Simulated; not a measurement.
# YNbSe3: a closer look at a trial structure

Computed with an electronic-structure code (DFT PBE, scalar-relativistic, plane waves, PAW, unless a step's input says otherwise).

## Step 1: Starting point

It takes space group Pm-3m (No. 221, cubic). Conventional cell: a = 5.345 Å, b = 5.345 Å, c = 5.345 Å, α = 90.00°, β = 90.00°, γ = 90.00°. Y (site symmetry m-3m) is surrounded by 6 Se at 2.67 Å. Around Nb (site symmetry m-3m) lie 12 Se at 3.78 Å. Around Se (site symmetry 4/mmm) lie 2 Y at 2.67 Å and 4 Nb at 3.78 Å.

Structure file:

```cif
data_structure
_symmetry_space_group_name_H-M 'Pm-3m'
_symmetry_Int_Tables_number 221
_cell_length_a 5.3448
_cell_length_b 5.3448
_cell_length_c 5.3448
_cell_angle_alpha 90.000
_cell_angle_beta 90.000
_cell_angle_gamma 90.000
_cell_volume 152.69
loop_
_atom_site_label
_atom_site_type_symbol
_atom_site_symmetry_multiplicity
_atom_site_Wyckoff_symbol
_atom_site_fract_x
_atom_site_fract_y
_atom_site_fract_z
_atom_site_occupancy
Y1 Y 1 a 0.00000 0.00000 0.00000 1
Nb1 Nb 1 b 0.50000 0.50000 0.50000 1
Se1 Se 3 d 0.50000 0.00000 0.00000 1
```

It is the end of an earlier relaxation with the same method, starting from a generated guess, and another structure or a mixture of phases may lie lower. At a tolerance of 0.05 Å it has space group Pm-3m (No. 221); it has 30.54 Å³/atom, an uncorrected energy of +0.10 eV/atom over the elements.

## Step 2: Static run: bands, density of states and charges

input.yaml

```yaml
crystal:
  lattice:
    - [5.3448242123, 0.0, 0.0]
    - [0.0, 5.3448242123, 0.0]
    - [0.0, 0.0, 5.3448242123]
  atoms:
    - { symbol: "Y", position: [0.0, 0.0, 0.0] }
    - { symbol: Nb, position: [0.5, 0.5, 0.5], spin: 3.16 }
    - { symbol: Se, position: [0.5, 0.0, 0.0], spin: -0.3 }
    - { symbol: Se, position: [0.0, 0.5, 0.0], spin: -0.3 }
    - { symbol: Se, position: [0.0, 0.0, 0.5], spin: -0.3 }
basis:
  ecutwfc: 420
kpoints:
  mp_grid: { grid: [8, 8, 8] }
  band_path:
    path:
      - [[0.0, 0.0, 0.0], [0.0, 0.5, 0.0], [0.5, 0.5, 0.0], [0.0, 0.0, 0.0], [0.5, 0.5, 0.5], [0.0, 0.5, 0.0]]
      - [[0.5, 0.5, 0.5], [0.5, 0.5, 0.0]]
    npoints: 14
hamiltonian:
  xc: pbe
scf:
  occupations: { method: gaussian, width: 0.1 }
  n_extra_bands: 12
output:
  forces: true
  stress: true
  eigenvalues: true
  populations: true
  dos: { projected: true, de: 0.02, nscf_kmesh: { grid: [10, 10, 10] } }
  bader: true
  write_density: true
  write_potential: true
  elf: true
  volumetric_format: npy
magnetization:
  spin_polarized: true
checkpoint:
  read: start.run
  write: ck
  compress: false
  write_wavefunctions: false
  write_every: 100000
```

Started as:

```sh
$ dft run input.yaml --threads 1 --pin off --max-ram 2048MiB --backend cpu --events-out ev --progress --plain --runs-dir out
```

Q: Estimate wall time and peak memory on 1 thread of Arm Neoverse V1, shared host.

About 97 s, with a peak of 0.79 GiB.
